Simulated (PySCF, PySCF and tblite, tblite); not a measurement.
**4-chloro-1,2-diaminobenzene (C6H7ClN2): a path driven as rotation about a bond, and NMR exchange**

How fast is rotation about a bond in 4-chloro-1,2-diaminobenzene (C6H7ClN2) (`Nc1ccc(Cl)cc1N`), and when do the exchanging lines merge?

Computed with tblite 0.8.0 (tight binding) and PySCF 2.14.0 (DFT, with response routines of our own); each step states its level. Atoms count from 0 throughout.

### Step 1. The starting structure

16 atoms, charge 0, multiplicity 1; geometry from: force field or distance geometry start.

Bonds of the start (Å): C1–C2 1.41, C1–C7 1.41, C2–C3 1.38, C2–H11 1.08, C3–C4 1.40, C3–H12 1.09, C4–C6 1.40, C4–Cl5 1.72, C6–C7 1.39, C6–H13 1.09, C7–N8 1.42, N0–C1 1.40, N0–H10 1.03, N0–H9 1.02, N8–H14 1.00, N8–H15 1.02.

### Step 2. GFN2-xTB relaxation, start minimum

The job: settings as JSON, then the geometry in Å.

```
{"job": {"xc": "GFN2-xTB", "basis": "xTB", "kind": "relax"}, "charge": 0, "multiplicity": 1}
N     -1.505100     1.668400    -0.044300
C     -0.444700     0.772200     0.108100
C      0.796100     1.213700     0.616400
C      1.858400     0.340000     0.731600
C      1.707100    -0.997500     0.355300
Cl     3.013400    -2.096000     0.540300
C      0.512200    -1.435600    -0.217400
C     -0.532500    -0.534400    -0.404900
N     -1.763500    -0.989200    -0.944600
H     -1.476600     2.443300     0.618200
H     -2.399400     1.167600     0.041200
H      0.905200     2.247100     0.928000
H      2.796000     0.683800     1.163300
H      0.412900    -2.475600    -0.523300
H     -1.660600    -1.781800    -1.553800
H     -2.226400    -0.217100    -1.425500
```

The run is started by

```bash
$ OMP_NUM_THREADS=1 python ens_run.py task.json out
```

One launch serves the whole session.

Log:

```text
step      E/eV     max force
  0    -729.25844    1.184
  1    -729.30715    0.520
  2    -729.32366    0.301
  3    -729.33400    0.151
  4    -729.33595    0.128
  5    -729.33816    0.117
  6    -729.34003    0.105
  7    -729.34193    0.108
  8    -729.34363    0.115
  9    -729.34529    0.107
 10    -729.34728    0.130
 11    -729.34995    0.187
 12    -729.35293    0.172
 13    -729.35507    0.101
 14    -729.35610    0.074
 15    -729.35671    0.070
 16    -729.35726    0.080
 17    -729.35772    0.059
 18    -729.35808    0.050
 19    -729.35840    0.048
 20    -729.35876    0.058
 21    -729.35912    0.049
 22    -729.35943    0.055
 23    -729.35971    0.060
 24    -729.36000    0.053
 25    -729.36030    0.039
 26    -729.36051    0.028
 27    -729.36061    0.023
 28    -729.36068    0.018
 29    -729.36075    0.020
 30    -729.36084    0.019
 31    -729.36090    0.016
 32    -729.36095    0.018
 33    -729.36100    0.018
 34    -729.36106    0.017
 35    -729.36112    0.017
 36    -729.36117    0.012
 37    -729.36120    0.011
 38    -729.36123    0.013
 39    -729.36126    0.013
 40    -729.36129    0.010
 41    -729.36130    0.009
 42    -729.36132    0.009
 43    -729.36133    0.009
 44    -729.36133    0.006
 45    -729.36134    0.007
 46    -729.36135    0.007
 47    -729.36135    0.007
 48    -729.36136    0.007
 49    -729.36137    0.005
 50    -729.36137    0.005
 51    -729.36138    0.004
 52    -729.36138    0.004
 53    -729.36138    0.004
 54    -729.36138    0.002
```

Gain 0.103 eV; displacement 0.08 Å root mean square.

### Step 3. Relaxed scan, rotation

The job: settings as JSON, then the geometry in Å.

```
{"job": {"xc": "GFN2-xTB", "basis": "xTB", "coordinate": [["t", [6, 7, 8, 14], 0.25], ["t", [6, 7, 8, 15], 0.25], ["t", [1, 7, 8, 14], 0.25], ["t", [1, 7, 8, 15], 0.25]], "kind": "drive"}, "charge": 0, "multiplicity": 1}
N     -1.506341     1.653986    -0.054528
C     -0.432561     0.775572     0.099447
C      0.768754     1.188550     0.655498
C      1.846329     0.325026     0.770563
C      1.708004    -0.975366     0.327059
Cl     3.031211    -2.083548     0.479510
C      0.527809    -1.410418    -0.253942
C     -0.545211    -0.541666    -0.388087
N     -1.754922    -0.969140    -0.931131
H     -1.401898     2.509453     0.471848
H     -2.408161     1.224641     0.096867
H      0.860529     2.204660     1.011225
H      2.772349     0.659399     1.208815
H      0.442210    -2.426260    -0.608914
H     -1.692553    -1.857133    -1.407493
H     -2.223147    -0.268811    -1.488149
```

Log:

```text
point  coordinate     E/eV
  0     27.000     -729.34209
  1     41.800     -729.29319
  2     56.800     -729.22987
  3     71.900     -729.17180
  4     87.200     -729.13612
  5    102.500     -729.13387
  6    117.700     -729.16302
  7    132.700     -729.20684
  8    147.600     -729.24913
  9    162.400     -729.27206
 10    177.300     -729.27752
 11    192.100     -729.26573
```

The highest point is number 5, 4.8 kcal/mol above the first.

### Step 4. Nudged elastic band, leg 1

The job, as its differences from that of step 3:

```diff
@@ -1,2 +1,2 @@
-{"job": {"xc": "GFN2-xTB", "basis": "xTB", "coordinate": [["t", [6, 7, 8, 14], 0.25], ["t", [6, 7, 8, 15], 0.25], ["t", [1, 7, 8, 14], 0.25], ["t", [1, 7, 8, 15], 0.25]], "kind": "drive"}, "charge": 0, "multiplicity": 1}
+{"job": {"xc": "GFN2-xTB", "basis": "xTB", "kind": "neb"}, "charge": 0, "multiplicity": 1}
 N     -1.506341     1.653986    -0.054528
```

Log:

```text
image   E - E0 / eV
  0       0.0000
  1       0.0666
  2       0.1885
  3       0.2312
  4       0.1602
  5       0.0923
  6       0.0829
```

The highest point is number 3, 5.3 kcal/mol above the first.

### Step 5. Saddle search, leg 1

The job: settings as JSON, then the geometry in Å.

```
{"job": {"xc": "GFN2-xTB", "basis": "xTB", "kind": "saddle"}, "charge": 0, "multiplicity": 1}
N     -1.486660     1.688363     0.064139
C     -0.433858     0.818538     0.162181
C      0.771013     1.182175     0.763189
C      1.844412     0.312739     0.794896
C      1.718081    -0.943834     0.230119
Cl     3.044640    -2.059975     0.304689
C      0.540134    -1.324067    -0.393274
C     -0.536182    -0.453583    -0.430691
N     -1.780391    -0.779411    -1.063117
H     -1.530554     2.459264     0.706310
H     -2.355692     1.272900    -0.228000
H      0.863045     2.165063     1.200075
H      2.774944     0.611284     1.250878
H      0.462083    -2.300985    -0.847521
H     -2.281530    -1.482202    -0.527838
H     -1.613486    -1.166270    -1.986037
```

Log:

```text
step      E/eV     max force
  0    -729.13023   0.0498
  1    -729.13160   0.1625
  2    -729.13160   0.0469
  3    -729.13207   0.0744
  4    -729.13211   0.0723
  5    -729.13215   0.0091
  6    -729.13216   0.0000
lowest wavenumbers (cm-1): -274.2 114.6 192.9 223.4 283.9 329.2
```

Point group C1; 1 imaginary mode, 274i cm⁻¹, carried by H14, H15. Steps downhill from it reached both ends.

### Step 6. Saddle search, other pyramid

The job: settings as JSON, then the geometry in Å.

```
{"job": {"xc": "GFN2-xTB", "basis": "xTB", "kind": "saddle"}, "charge": 0, "multiplicity": 1}
N     -1.470522     1.710381     0.028465
C     -0.428518     0.827311     0.149101
C      0.770427     1.181651     0.767780
C      1.839532     0.308484     0.806272
C      1.718474    -0.940460     0.222463
Cl     3.056079    -2.044406     0.259974
C      0.535642    -1.323186    -0.387637
C     -0.539522    -0.450971    -0.424962
N     -1.796580    -0.793601    -1.025376
H     -1.533060     2.457239     0.698656
H     -2.336285     1.289891    -0.270896
H      0.859549     2.159240     1.217727
H      2.762066     0.594744     1.285815
H      0.450168    -2.304684    -0.831655
H     -1.977050    -0.196600    -1.827929
H     -2.553988    -0.642014    -0.366371
```

Log:

```text
step      E/eV     max force
  0    -728.95254   0.6900
  1    -729.00623   0.3806
  2    -729.02566   0.3152
  3    -729.03555   0.1548
  4    -729.02973   0.6335
  5    -729.03703   0.0383
  6    -729.03725   0.0137
  7    -729.03726   0.0014
lowest wavenumbers (cm-1): -245.3 114.8 190.7 223.6 296.0 327.4
```

Point group C1; 1 imaginary mode, 245i cm⁻¹, carried by H14, H15. Steps downhill from it reached both ends.

### Step 7. Shieldings, start: PBE0/pcSseg-1 in cyclohexane

The job: settings as JSON, then the geometry in Å.

```
{"job": {"kind": "nmr", "xc": "PBE0", "basis": "pcSseg-1", "solvent": "cyclohexane", "pop": false}, "charge": 0, "multiplicity": 1}
N     -1.506341     1.653986    -0.054528
C     -0.432561     0.775572     0.099447
C      0.768754     1.188550     0.655498
C      1.846329     0.325026     0.770563
C      1.708004    -0.975366     0.327059
Cl     3.031211    -2.083548     0.479510
C      0.527809    -1.410418    -0.253942
C     -0.545211    -0.541666    -0.388087
N     -1.754922    -0.969140    -0.931131
H     -1.401898     2.509453     0.471848
H     -2.408161     1.224641     0.096867
H      0.860529     2.204660     1.011225
H      2.772349     0.659399     1.208815
H      0.442210    -2.426260    -0.608914
H     -1.692553    -1.857133    -1.407493
H     -2.223147    -0.268811    -1.488149
```

Log:

```text
coarse grid: 14608 points
cycle   1  E = -801.8638402267  dE =  1.685e+00  |g| = 4.502e-01  |ddm| = 4.198e+00
cycle   2  E = -801.8641618179  dE = -3.216e-04  |g| = 4.736e-01  |ddm| = 8.821e-01
cycle   3  E = -801.9128912094  dE = -4.873e-02  |g| = 7.108e-02  |ddm| = 4.032e-01
cycle   4  E = -801.9138861415  dE = -9.949e-04  |g| = 3.494e-02  |ddm| = 1.157e-01
cycle   5  E = -801.9141851027  dE = -2.990e-04  |g| = 1.072e-02  |ddm| = 4.941e-02
cycle   6  E = -801.9142127743  dE = -2.767e-05  |g| = 2.337e-03  |ddm| = 1.294e-02
cycle   7  E = -801.9142138217  dE = -1.047e-06  |g| = 1.120e-03  |ddm| = 3.608e-03
final grid: 138584 points
cycle   8  E = -801.9596321308  dE = -4.037e-05  |g| = 8.608e-03  |ddm| = 5.278e-02
cycle   9  E = -801.9596271259  dE =  5.005e-06  |g| = 9.714e-03  |ddm| = 2.025e-02
cycle  10  E = -801.9596492677  dE = -2.214e-05  |g| = 1.377e-03  |ddm| = 1.087e-02
cycle  11  E = -801.9596496929  dE = -4.252e-07  |g| = 4.943e-04  |ddm| = 1.972e-03
cycle  12  E = -801.9596497552  dE = -6.237e-08  |g| = 9.343e-05  |ddm| = 5.918e-04
cycle  13  E = -801.9596497569  dE = -1.719e-09  |g| = 3.235e-05  |ddm| = 1.145e-04
cycle  14  E = -801.9596497572  dE = -2.233e-10  |g| = 1.007e-05  |ddm| = 3.577e-05
converged SCF energy = -801.9596497572

GIAO shielding tensors (ppm)
atom      isotropic    diamagn.    paramagn.     s11        s22        s33       span
  0 N      199.518     317.810    -118.292    171.801    191.206    235.549     63.748
  1 C       48.662     252.174    -203.512    -26.638     20.339    152.284    178.922
  2 C       66.838     254.022    -187.184    -20.602     61.721    159.397    179.999
  3 C       62.762     249.274    -186.513    -29.648     60.334    157.598    187.246
  4 C       53.597     255.495    -201.898    -39.997     77.782    123.006    163.003
  5 Cl     742.887    1145.233    -402.346    589.300    600.944   1038.417    449.117
  6 C       67.226     250.041    -182.815    -11.413     68.914    144.177    155.590
  7 C       46.331     252.045    -205.714    -28.022     18.294    148.720    176.742
  8 N      197.877     317.999    -120.122    169.206    189.958    234.466     65.260
  9 H       28.255      31.343      -3.088     20.899     26.846     37.020     16.121
 10 H       28.854      32.200      -3.346     21.470     28.840     36.250     14.780
 11 H       24.838      31.306      -6.468     20.857     25.353     28.303      7.446
 12 H       24.796      30.237      -5.441     20.497     25.198     28.695      8.198
 13 H       24.804      31.269      -6.465     19.931     24.153     30.327     10.396
 14 H       28.175      31.319      -3.144     20.671     27.135     36.719     16.048
 15 H       28.763      32.155      -3.392     21.434     28.607     36.249     14.815
```

Run time: 25 s. Hardware: 1 thread of Arm Neoverse V2, shared host; peak memory 1 GiB.

Key values: HOMO -5.66 eV, LUMO -0.03 eV; dipole 4.06 D.

[end of part 1 of 2]
